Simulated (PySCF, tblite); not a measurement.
**C2H13BO3Si, a solvent cluster: infrared bands, interaction energy, NMR shifts and electronic excitations**

Wanted: the infrared bands, interaction energy, NMR shifts and electronic excitations for `BO[SiH3]` with 2 × `CO`.

Programs: tblite 0.8.0 and PySCF 2.14.0. All values are calculated, for the isolated system unless a continuum is named. Atoms count from 0, parts from 1.

### 1 The system as given

20 atoms, charge 0, multiplicity 1; geometry: rigid parts in contact. Parts: 1 = atoms 0–7, `BO[SiH3]`, charge 0; 2 = atoms 8–13, `CO`, charge 0; 3 = atoms 14–19, `CO`, charge 0.

### 2 Docking the parts with GFN2-xTB

The job: settings as JSON, then the geometry in Å.

```
{"job": {"kind": "dock", "xc": "GFN2-xTB", "basis": "xTB"}, "charge": 0, "multiplicity": 1, "parts": [{"atoms": "0-7", "charge": 0, "multiplicity": 1}, {"atoms": "8-13", "charge": 0, "multiplicity": 1}, {"atoms": "14-19", "charge": 0, "multiplicity": 1}]}
B      1.645142     0.019792    -0.174788
O      0.400474    -0.187597     0.182288
Si    -1.210696    -0.019426     0.150753
H      1.944283     0.963062    -0.811489
H      2.478890    -0.753799     0.127236
H     -1.656765    -1.174247    -0.624753
H     -1.585436    -0.049824     1.564521
H     -1.652981     1.222291    -0.498125
C     -5.418816    -1.400438     0.623544
O     -4.233594    -1.157441    -0.101786
H     -5.450436    -2.416591     1.021675
H     -6.311443    -1.226766     0.012736
H     -5.427306    -0.694455     1.448563
H     -4.069768    -1.918199    -0.665808
C     -5.065763     2.318453     0.907826
O     -4.739418     2.289810    -0.457716
H     -4.190171     2.095544     1.522841
H     -5.860602     1.600029     1.141988
H     -5.408483     3.325891     1.138377
H     -4.324367     1.438812    -0.640936
```

Method: GFN2-xTB search for minima from random contacts, gas phase.

Command:

```
$ OMP_NUM_THREADS=1 python cluster_run.py task.json out
```

One launch serves the whole session: the jobs run in the order shown.

What it wrote:

```text
step      E/eV     max force
  0    -711.21575    0.147
  1    -711.21767    0.119
  2    -711.22319    0.122
  3    -711.22440    0.115
  4    -711.22769    0.096
  5    -711.22940    0.116
  6    -711.23113    0.103
  7    -711.23285    0.122
  8    -711.23491    0.106
  9    -711.23690    0.098
 10    -711.23905    0.096
 11    -711.24148    0.123
 12    -711.24442    0.166
 13    -711.24790    0.162
 14    -711.25197    0.174
 15    -711.25709    0.179
 16    -711.26409    0.250
 17    -711.27231    0.228
 18    -711.27980    0.236
 19    -711.28406    0.309
 20    -711.28810    0.270
 21    -711.29449    0.185
 22    -711.30445    0.199
 23    -711.31180    0.200
 24    -711.31741    0.129
 25    -711.32127    0.115
 26    -711.32518    0.122
 27    -711.32784    0.116
 28    -711.32909    0.102
 29    -711.33000    0.097
 30    -711.33065    0.073
 31    -711.33148    0.046
 32    -711.33182    0.039
 33    -711.33208    0.032
 34    -711.33223    0.029
 35    -711.33243    0.025
 36    -711.33270    0.039
 37    -711.33309    0.052
 38    -711.33353    0.057
 39    -711.33397    0.056
 40    -711.33443    0.061
 41    -711.33496    0.072
 42    -711.33562    0.087
 43    -711.33644    0.097
 44    -711.33720    0.067
 45    -711.33769    0.038
 46    -711.33799    0.035
 47    -711.33822    0.042
 48    -711.33851    0.039
 49    -711.33884    0.049
 50    -711.33920    0.047
 51    -711.33961    0.062
 52    -711.34010    0.071
 53    -711.34063    0.050
 54    -711.34110    0.049
 55    -711.34149    0.055
 56    -711.34191    0.057
 57    -711.34248    0.058
 58    -711.34334    0.073
 59    -711.34459    0.090
 60    -711.34625    0.087
 61    -711.34835    0.111
 62    -711.35075    0.108
 63    -711.35097    0.185
 64    -711.35303    0.132
 65    -711.35432    0.106
 66    -711.35524    0.076
 67    -711.35618    0.075
 68    -711.35675    0.059
 69    -711.35731    0.050
 70    -711.35789    0.055
 71    -711.35841    0.044
 72    -711.35873    0.048
 73    -711.35892    0.033
 74    -711.35918    0.038
 75    -711.35949    0.060
 76    -711.36016    0.098
 77    -711.36116    0.118
 78    -711.36274    0.084
 79    -711.36421    0.089
 80    -711.36605    0.146
 81    -711.36680    0.105
 82    -711.36843    0.072
 83    -711.36985    0.075
 84    -711.37087    0.085
 85    -711.37155    0.084
 86    -711.37254    0.078
 87    -711.37366    0.088
 88    -711.37530    0.109
 89    -711.37728    0.110
 90    -711.37996    0.132
 91    -711.38356    0.133
 92    -711.38698    0.118
 93    -711.39019    0.127
 94    -711.39259    0.103
 95    -711.39463    0.125
 96    -711.39663    0.098
 97    -711.39827    0.113
 98    -711.39974    0.069
 99    -711.40062    0.094
100    -711.40121    0.079
101    -711.40209    0.051
102    -711.40289    0.040
103    -711.40330    0.042
104    -711.40374    0.038
105    -711.40402    0.042
106    -711.40439    0.045
107    -711.40478    0.041
108    -711.40515    0.037
109    -711.40543    0.037
110    -711.40567    0.031
111    -711.40594    0.032
112    -711.40621    0.037
113    -711.40646    0.041
114    -711.40667    0.038
115    -711.40689    0.037
116    -711.40712    0.030
117    -711.40733    0.034
118    -711.40753    0.044
119    -711.40778    0.047
120    -711.40813    0.042
121    -711.40856    0.045
122    -711.40891    0.035
123    -711.40918    0.036
124    -711.40942    0.030
125    -711.40976    0.037
126    -711.41009    0.045
127    -711.41044    0.051
128    -711.41080    0.058
129    -711.41136    0.067
130    -711.41220    0.083
131    -711.41320    0.083
132    -711.41391    0.122
133    -711.41449    0.044
134    -711.41486    0.039
135    -711.41522    0.040
136    -711.41546    0.042
137    -711.41576    0.033
138    -711.41600    0.034
139    -711.41629    0.031
140    -711.41665    0.035
141    -711.41708    0.043
142    -711.41735    0.084
143    -711.41788    0.055
144    -711.41833    0.047
145    -711.41940    0.040
146    -711.41987    0.042
147    -711.42069    0.047
148    -711.42122    0.057
149    -711.42146    0.079
150    -711.42181    0.077
151    -711.42209    0.039
152    -711.42227    0.027
153    -711.42245    0.019
154    -711.42254    0.016
155    -711.42261    0.018
156    -711.42267    0.022
157    -711.42274    0.023
158    -711.42280    0.017
159    -711.42286    0.020
160    -711.42292    0.021
161    -711.42298    0.018
162    -711.42304    0.017
163    -711.42312    0.019
164    -711.42322    0.021
165    -711.42336    0.027
166    -711.42353    0.030
167    -711.42374    0.031
168    -711.42395    0.032
169    -711.42417    0.031
170    -711.42440    0.027
171    -711.42461    0.027
172    -711.42478    0.026
173    -711.42493    0.033
174    -711.42510    0.035
175    -711.42528    0.037
176    -711.42544    0.030
177    -711.42556    0.041
178    -711.42567    0.028
179    -711.42577    0.031
180    -711.42588    0.020
181    -711.42598    0.025
182    -711.42612    0.029
183    -711.42630    0.033
184    -711.42650    0.032
185    -711.42669    0.038
186    -711.42687    0.036
187    -711.42705    0.049
188    -711.42729    0.046
189    -711.42753    0.030
190    -711.42764    0.028
191    -711.42779    0.022
192    -711.42794    0.028
193    -711.42810    0.032
194    -711.42783    0.091
195    -711.42835    0.028
196    -711.42847    0.025
197    -711.42876    0.056
198    -711.42891    0.023
199    -711.42901    0.022
200    -711.42922    0.036
201    -711.42922    0.036
202    -711.43194    0.079
203    -711.43260    0.036
204    -711.43332    0.050
205    -711.43337    0.112
206    -711.43338    0.105
207    -711.43306    0.105
208    -711.43376    0.040
209    -711.43389    0.071
210    -711.43402    0.016
211    -711.43410    0.017
212    -711.43420    0.039
213    -711.43432    0.046
214    -711.43444    0.021
215    -711.43450    0.027
216    -711.43454    0.014

distinct minima (kcal/mol above the lowest): 0.00 2.66
binding energy -9.116 kcal/mol
```

Run time: 7.5 s. Hardware: 1 thread of Intel Xeon Platinum 8488C, shared host.

Step by step:

```csv
step,energy from step 0 (eV),largest force (eV/Å)
0,0.0000,0.1473
9,-0.0212,0.0976
18,-0.0641,0.2360
27,-0.1121,0.1166
36,-0.1170,0.0396
45,-0.1219,0.0376
54,-0.1254,0.0485
63,-0.1352,0.1849
72,-0.1430,0.0485
81,-0.1511,0.1047
90,-0.1642,0.1320
99,-0.1849,0.0948
108,-0.1894,0.0376
117,-0.1916,0.0339
126,-0.1943,0.0456
135,-0.1995,0.0399
144,-0.2026,0.0472
153,-0.2067,0.0195
162,-0.2073,0.0174
171,-0.2089,0.0272
180,-0.2101,0.0196
189,-0.2118,0.0291
198,-0.2132,0.0228
207,-0.2173,0.1055
216,-0.2188,0.0132
```

Close pairs (by a distance rule), those that changed most:

```csv
bond,before (Å),after (Å),change (Å)
B0–H3,1.177,1.183,+0.006
O15–H19,0.964,0.969,+0.005
Si2–H5,1.461,1.465,+0.004
Si2–H7,1.469,1.466,-0.003
O1–Si2,1.620,1.623,+0.003
Si2–H6,1.463,1.460,-0.003
B0–O1,1.311,1.308,-0.003
B0–H4,1.177,1.179,+0.003
```

Contacts between the parts in the structure taken on (a selection, picked against the atoms' radii; other short pairs can be missing):

```csv
atoms,distance (Å),kind (by distance and angle),angle (°)
H19···O9,1.93,hydrogen bond,173
Si2···O9,2.70,tetrel bond,175
```

Minima and a leading contact of each: 0.00 kcal/mol, H19···O9 1.93 Å (hydrogen bond); 2.66 kcal/mol, Si2···O9 2.85 Å (tetrel bond).

### 3 Infrared spectrum: GFN2-xTB

The job: settings as JSON, then the geometry in Å.

```
{"job": {"kind": "ir", "xc": "GFN2-xTB", "basis": "xTB"}, "charge": 0, "multiplicity": 1, "parts": [{"atoms": "0-7", "charge": 0, "multiplicity": 1}, {"atoms": "8-13", "charge": 0, "multiplicity": 1}, {"atoms": "14-19", "charge": 0, "multiplicity": 1}]}
B      1.014341     0.304029     0.470133
O     -0.194119    -0.190943     0.551294
Si    -1.751575    -0.363862     0.126944
H      1.278396     1.118840    -0.345191
H      1.835956    -0.078673     1.224806
H     -1.794432    -1.782227    -0.236819
H     -2.432359     0.000376     1.365925
H     -2.082794     0.505960    -1.005540
C     -4.933597    -1.807450     0.398172
O     -4.365967    -0.782625    -0.388781
H     -4.427222    -2.760740     0.233646
H     -6.000817    -1.918268     0.190702
H     -4.798350    -1.511287     1.435113
H     -4.445947    -1.012211    -1.320306
C     -4.387792     2.721946     0.697595
O     -5.226537     1.964536    -0.135577
H     -3.347239     2.697554     0.355797
H     -4.424350     2.369823     1.735162
H     -4.750573     3.748864     0.662151
H     -4.902211     1.051567    -0.148221
```

Level: GFN2-xTB harmonic vibrations, gas phase.

What it wrote:

```text
mode    cm-1     km/mol
  1      25.7      1.59
  2      29.6      6.10
  3      42.7      1.74
  4      67.0      2.58
  5      69.7      5.71
  6      76.2      4.92
  7      92.8      0.45
  8     106.3      2.31
  9     108.4      4.31
 10     135.5      5.19
 11     146.0      1.44
 12     160.8      1.56
 13     168.6      1.93
 14     189.8      2.96
 15     219.3      0.67
 16     444.1    177.71
 17     566.9    120.49
 18     681.8     86.89
 19     719.5    144.76
 20     720.4     98.30
 21     737.3    198.37
 22     785.1    133.95
 23     845.8    401.83
 24     884.1    153.72
 25     954.4     65.16
 26    1030.2    111.41
 27    1054.0     91.13
 28    1078.9     30.73
 29    1102.0     12.35
 30    1132.4      1.99
 31    1142.1      2.80
 32    1207.7     14.06
 33    1294.6     74.35
 34    1342.2     91.72
 35    1409.0      0.16
 36    1416.9      6.57
 37    1425.0    486.28
 38    1473.8      6.38
 39    1479.5      4.38
 40    1484.4      3.51
 41    1494.0      1.92
 42    2208.8    385.16
 43    2228.9    209.01
 44    2272.0    241.17
 45    2512.5    218.98
 46    2545.6    218.44
 47    2906.7     69.96
 48    2930.8     60.22
 49    2963.1     42.94
 50    2975.7     40.19
 51    3016.1     30.44
 52    3052.4     10.15
 53    3447.6    212.93
 54    3553.8     22.76
```

Run time: 0.96 s. Hardware: 1 thread of Intel Xeon Platinum 8488C, shared host; peak memory 0.19 GiB.

The strongest bands and the atoms that carry them:

| cm⁻¹ | km/mol | atoms |
| --- | --- | --- |
| 846 | 401.8 | H5 37 %, H6 30 %, H7 25 % |
| 1425 | 486.3 | O1 49 %, B0 46 % |
| 2209 | 385.2 | H7 74 %, H5 22 % |
| 2272 | 241.2 | H6 96 % |
| 2512 | 219.0 | H3 93 % |
| 2546 | 218.4 | H4 92 % |

Strongest bands of the parts alone (cm⁻¹, km/mol): part 1: 827 (417), 1421 (483), 2274 (377); part 2: 374 (152), 1031 (86), 2919 (68); part 3: 374 (152), 1031 (86), 2919 (68).

On forming the cluster at 298.15 K and 1 atm (harmonic, kcal/mol): zero-point energy +2.09, all enthalpy terms beyond the electronic energy +2.75, −TΔS +19.02.

(Continued in part 2 of 4.)
